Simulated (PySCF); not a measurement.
# C2H7BO (SMILES BCCO): levels of theory compared

Aim: a comparison of 5 runs (HF/def2-SVP, B3LYP/6-31G*, PBE/def2-SVP, PBE0/def2-SVP) of C2H7BO. The job is set up through a Python script.

The results are computed with PySCF 2.14.0.

## (1) The structure to begin with

C2H7BO: 11 atoms, total charge 0, spin state singlet. SMILES: `BCCO`. The coordinates come from a PBE0-D4/def2-TZVP relaxation. This is one conformer, not always the lowest.

Bond lengths: B1–C2 1.550 Å, C2–C3 1.515 Å, C3–O4 1.413 Å, B1–H5 1.199 Å, B1–H6 1.197 Å, C2–H7 1.107 Å, C2–H8 1.099 Å, C3–H9 1.099 Å, C3–H10 1.092 Å, O4–H11 0.961 Å. Some angles: B1–C2–C3 117.8°, C2–C3–O4 113.7°, B1–C2–H7 102.7°, B1–C2–H8 111.0°, C3–C2–H7 108.9°, C3–C2–H8 111.5°, C2–B1–H5 121.5°, C2–B1–H6 120.0°, C2–C3–H9 109.9°, C2–C3–H10 109.9°.

## (2) Energy and forces at HF/def2-SVP (run 1)

Input file calc.py:

```python
from pyscf import gto, scf

mol = gto.M(
    atom='''
B     -0.067100     1.412300    -0.961500
C     -0.483700     0.136000    -0.186600
C      0.605900    -0.653100     0.511100
O      0.179500    -1.915000     0.983600
H      1.081700     1.643200    -1.217100
H     -0.904400     2.167300    -1.364600
H     -0.932400    -0.494600    -0.978100
H     -1.326500     0.341600     0.487500
H      1.033400    -0.057000     1.329800
H      1.419700    -0.860500    -0.187500
H     -0.540700    -1.777200     1.604000
''',
    verbose=4,
    spin=0,
    basis='def2-svp',
    max_memory=1860,
)

mf = scf.RHF(mol)
mf.conv_tol = 1e-10
mf.kernel()
if not mf.converged:
    mf = mf.newton().run(mf.mo_coeff, mf.mo_occ)

energy = mf.e_tot
print('Final energy', energy)
grad = mf.nuc_grad_method().kernel()
mf.analyze()
```

Run with:

```
$ OMP_NUM_THREADS=1 python calc.py
```

Log:

```text
PySCF version 2.14.0

[... 87 lines left out ...]
MO #1   energy= -20.5419414743582  occ= 2
[... 8 lines left out ...]
MO #10  energy= -0.622228025384602 occ= 2
[... 8 lines left out ...]
MO #19  energy= 0.209269617253689  occ= 0
[... 8 lines left out ...]
MO #28  energy= 0.461471474938072  occ= 0
[... 8 lines left out ...]
MO #37  energy= 0.839174057266628  occ= 0
[... 8 lines left out ...]
MO #46  energy= 1.13770281702518   occ= 0
[... 8 lines left out ...]
MO #55  energy= 1.62977200592402   occ= 0
[... 8 lines left out ...]
MO #64  energy= 2.07001269662043   occ= 0
[... 8 lines left out ...]
MO #73  energy= 2.41856050190667   occ= 0
[... 8 lines left out ...]
MO #82  energy= 3.0308388877909    occ= 0
[... 8 lines left out ...]
MO #91  energy= 4.18471034941844   occ= 0
[... 66 lines left out ...]
pop of  5 H 2py           0.00105
pop of  5 H 2pz           0.00031
pop of  6 H 1s            0.88471
pop of  6 H 2s            0.00811
pop of  6 H 2px           0.00041
pop of  6 H 2py           0.00074
pop of  6 H 2pz           0.00063
pop of  7 H 1s            0.91160
pop of  7 H 2s            0.00708
pop of  7 H 2px           0.00110
pop of  7 H 2py           0.00014
pop of  7 H 2pz           0.00049
pop of  8 H 1s            0.93446
pop of  8 H 2s            0.00807
pop of  8 H 2px           0.00046
pop of  8 H 2py           0.00057
pop of  8 H 2pz           0.00125
pop of  9 H 1s            0.90608
pop of  9 H 2s            0.00925
pop of  9 H 2px           0.00122
pop of  9 H 2py           0.00026
pop of  9 H 2pz           0.00073
pop of  10 H 1s           0.67224
pop of  10 H 2s           0.01395
pop of  10 H 2px          0.00226
pop of  10 H 2py          0.00094
pop of  10 H 2pz          0.00224
 ** Mulliken atomic charges  **
charge of    0B =      0.14319
charge of    1C =     -0.27557
charge of    2C =      0.11777
charge of    3O =     -0.55523
charge of    4H =     -0.03212
charge of    5H =     -0.02906
charge of    6H =      0.10539
charge of    7H =      0.07959
charge of    8H =      0.05519
charge of    9H =      0.08246
charge of   10H =      0.30838
Dipole moment(X, Y, Z, Debye): -0.96094,  1.26258,  0.55704
```

Wall time 4.8 s (1 thread of Arm Neoverse V2, shared host); peak memory 0.18 GiB.

## (3) Energy and gradient at B3LYP/6-31G(d) (spherical functions) (run 2)

Input file job.py:

```python
# BCCO
from pyscf import gto, dft

system = gto.M(
    atom=[
    ('B', (-0.067100, 1.412300, -0.961500)),
    ('C', (-0.483700, 0.136000, -0.186600)),
    ('C', (0.605900, -0.653100, 0.511100)),
    ('O', (0.179500, -1.915000, 0.983600)),
    ('H', (1.081700, 1.643200, -1.217100)),
    ('H', (-0.904400, 2.167300, -1.364600)),
    ('H', (-0.932400, -0.494600, -0.978100)),
    ('H', (-1.326500, 0.341600, 0.487500)),
    ('H', (1.033400, -0.057000, 1.329800)),
    ('H', (1.419700, -0.860500, -0.187500)),
    ('H', (-0.540700, -1.777200, 1.604000)),
],
    spin=0,
    verbose=4,
    max_memory=1860,
    basis='6-31g*',
)

mf = dft.RKS(system, xc='b3lyp')
mf.grids.level = 5
mf.conv_tol = 1e-10
mf.kernel()
if not mf.converged:
    mf = mf.newton().run(mf.mo_coeff, mf.mo_occ)

etot = mf.e_tot
print('E(%s) = %.9f' % ('B3LYP', etot))
grad = mf.nuc_grad_method().kernel()
mf.analyze()
```

Run with:

```
$ OMP_NUM_THREADS=1 python job.py
```

Log:

```text
PySCF version 2.14.0

[... 99 lines left out ...]
DFT Exchange-Correlation Energy =      -26.178861425427975
[... 8 lines left out ...]
MO #7   energy= -0.629954328505847 occ= 2
[... 6 lines left out ...]
MO #14  energy= -0.325974951741661 occ= 2
[... 6 lines left out ...]
MO #21  energy= 0.145706407738495  occ= 0
[... 6 lines left out ...]
MO #28  energy= 0.435076869050186  occ= 0
[... 6 lines left out ...]
MO #35  energy= 0.715622521962896  occ= 0
[... 6 lines left out ...]
MO #42  energy= 0.919059797577382  occ= 0
[... 6 lines left out ...]
MO #49  energy= 1.26550871123649   occ= 0
[... 6 lines left out ...]
MO #56  energy= 1.70165056459      occ= 0
[... 6 lines left out ...]
MO #63  energy= 2.18252873562352   occ= 0
[... 6 lines left out ...]
MO #70  energy= 2.87816992570414   occ= 0
[... 45 lines left out ...]
pop of  3 O 2s            1.63675
pop of  3 O 3s            0.00427
pop of  3 O 2px           1.62375
pop of  3 O 2py           1.54365
pop of  3 O 2pz           1.68590
pop of  3 O 3px           0.00437
pop of  3 O 3py           0.00248
pop of  3 O 3pz           0.00470
pop of  3 O 3dxy          0.00202
pop of  3 O 3dyz          0.00199
pop of  3 O 3dz^2         0.00106
pop of  3 O 3dxz          0.00333
pop of  3 O 3dx2-y2       0.00272
pop of  4 H 1s            0.99225
pop of  4 H 2s            0.00411
pop of  5 H 1s            0.98988
pop of  5 H 2s            0.00422
pop of  6 H 1s            0.86158
pop of  6 H 2s            0.00790
pop of  7 H 1s            0.89025
pop of  7 H 2s            0.00684
pop of  8 H 1s            0.91499
pop of  8 H 2s            0.00723
pop of  9 H 1s            0.88650
pop of  9 H 2s            0.00808
pop of  10 H 1s           0.67741
pop of  10 H 2s           0.01406
 ** Mulliken atomic charges  **
charge of    0B =      0.03611
charge of    1C =     -0.29051
charge of    2C =      0.03668
charge of    3O =     -0.51696
charge of    4H =      0.00363
charge of    5H =      0.00591
charge of    6H =      0.13051
charge of    7H =      0.10291
charge of    8H =      0.07778
charge of    9H =      0.10542
charge of   10H =      0.30852
Dipole moment(X, Y, Z, Debye): -1.03242,  0.87786,  0.62335
```

It took 20 s on 1 thread of Arm Neoverse V2, shared host; peak memory 0.72 GiB.

Runs 3 to 4 aren't shown in full; the table further down has their settings and results.

## (4) Energy and forces at PBE0/def2-SVP (run 5)

Input file calc.py:

```python
from pyscf import gto, dft

mol = gto.Mole()
mol.atom = [
    ('B', (-0.067100, 1.412300, -0.961500)),
    ('C', (-0.483700, 0.136000, -0.186600)),
    ('C', (0.605900, -0.653100, 0.511100)),
    ('O', (0.179500, -1.915000, 0.983600)),
    ('H', (1.081700, 1.643200, -1.217100)),
    ('H', (-0.904400, 2.167300, -1.364600)),
    ('H', (-0.932400, -0.494600, -0.978100)),
    ('H', (-1.326500, 0.341600, 0.487500)),
    ('H', (1.033400, -0.057000, 1.329800)),
    ('H', (1.419700, -0.860500, -0.187500)),
    ('H', (-0.540700, -1.777200, 1.604000)),
]
mol.basis = 'def2-svp'
mol.max_memory = 1860
mol.verbose = 4
mol.build()

mf = dft.RKS(mol, xc='pbe0')
mf.grids.level = 5
mf.conv_tol = 1e-10
mf.kernel()
if not mf.converged:
    mf = mf.newton().run(mf.mo_coeff, mf.mo_occ)

energy = mf.e_tot
print('E(%s) = %.9f' % ('PBE0', energy))
grad = mf.nuc_grad_method().kernel()
mf.analyze()
```

Run with:

```
$ OMP_NUM_THREADS=1 python calc.py
```

Log:

```text
PySCF version 2.14.0

[... 101 lines left out ...]
MO #1   energy= -19.1986230931702  occ= 2
[... 8 lines left out ...]
MO #10  energy= -0.46811411098586  occ= 2
[... 8 lines left out ...]
MO #19  energy= 0.0962760126601196 occ= 0
[... 8 lines left out ...]
MO #28  energy= 0.301017079365759  occ= 0
[... 8 lines left out ...]
MO #37  energy= 0.639209744975643  occ= 0
[... 8 lines left out ...]
MO #46  energy= 0.916210872695587  occ= 0
[... 8 lines left out ...]
MO #55  energy= 1.37825009090259   occ= 0
[... 8 lines left out ...]
MO #64  energy= 1.79618665228084   occ= 0
[... 8 lines left out ...]
MO #73  energy= 2.1225612876715    occ= 0
[... 8 lines left out ...]
MO #82  energy= 2.70800179284435   occ= 0
[... 8 lines left out ...]
MO #91  energy= 3.79163738150397   occ= 0
[... 66 lines left out ...]
pop of  5 H 2py           0.00072
pop of  5 H 2pz           0.00022
pop of  6 H 1s            0.85411
pop of  6 H 2s            0.00912
pop of  6 H 2px           0.00030
pop of  6 H 2py           0.00053
pop of  6 H 2pz           0.00046
pop of  7 H 1s            0.88588
pop of  7 H 2s            0.00734
pop of  7 H 2px           0.00073
pop of  7 H 2py           0.00017
pop of  7 H 2pz           0.00032
pop of  8 H 1s            0.91507
pop of  8 H 2s            0.00752
pop of  8 H 2px           0.00030
pop of  8 H 2py           0.00041
pop of  8 H 2pz           0.00088
pop of  9 H 1s            0.88627
pop of  9 H 2s            0.00852
pop of  9 H 2px           0.00076
pop of  9 H 2py           0.00019
pop of  9 H 2pz           0.00047
pop of  10 H 1s           0.67490
pop of  10 H 2s           0.01306
pop of  10 H 2px          0.00189
pop of  10 H 2py          0.00115
pop of  10 H 2pz          0.00198
 ** Mulliken atomic charges  **
charge of    0B =      0.04871
charge of    1C =     -0.30291
charge of    2C =      0.04241
charge of    3O =     -0.51554
charge of    4H =     -0.00151
charge of    5H =      0.00118
charge of    6H =      0.13547
charge of    7H =      0.10556
charge of    8H =      0.07583
charge of    9H =      0.10378
charge of   10H =      0.30702
Dipole moment(X, Y, Z, Debye): -1.00785,  0.85841,  0.64090
```

Run time: 27 s. Hardware: 1 thread of Arm Neoverse V2, shared host; peak memory 0.92 GiB.

## (5) Overview of the runs

```tsv
run	level	integration grid	Cartesian functions	energy (Eh)	dipole moment (D)	HOMO energy (eV)	LUMO energy (eV)	wall time
1	HF/def2-SVP	–	no	-179.192819	1.68	-11.84	2.34	4.8 s
2	B3LYP/6-31G* (spherical functions)	5	no	-180.459078	1.49	-7.13	-1.25	20 s
3	B3LYP/6-31G* (Cartesian functions)	5	yes	-180.462389	1.50	-7.14	-1.25	21 s
4	PBE/def2-SVP	5	no	-180.078461	1.39	-5.82	-2.36	32 s
5	PBE0/def2-SVP	5	no	-180.108546	1.47	-7.58	-1.34	27 s
```

## (6) Results

| quantity | value |
| --- | --- |
| run 5: total energy | -180.10855 Eh |
| run 5: dipole moment | 1.47 D |
| run 5: HOMO energy | -7.58 eV |
| run 5: LUMO energy | -1.34 eV |
| run 5: HOMO–LUMO gap | 6.24 eV |
| run 5: largest force on an atom | 0.674 eV/Å |

In words: The dipole moment (its size) runs from 1.39 D (PBE/def2-SVP) to 1.68 D (HF/def2-SVP). The HOMO–LUMO gap runs from 3.46 eV (PBE/def2-SVP) to 14.17 eV (HF/def2-SVP). Exact exchange widens orbital gaps. Totals of different functionals can't be ranked against each other. All runs together took 1.8 min, the longest 32 s.
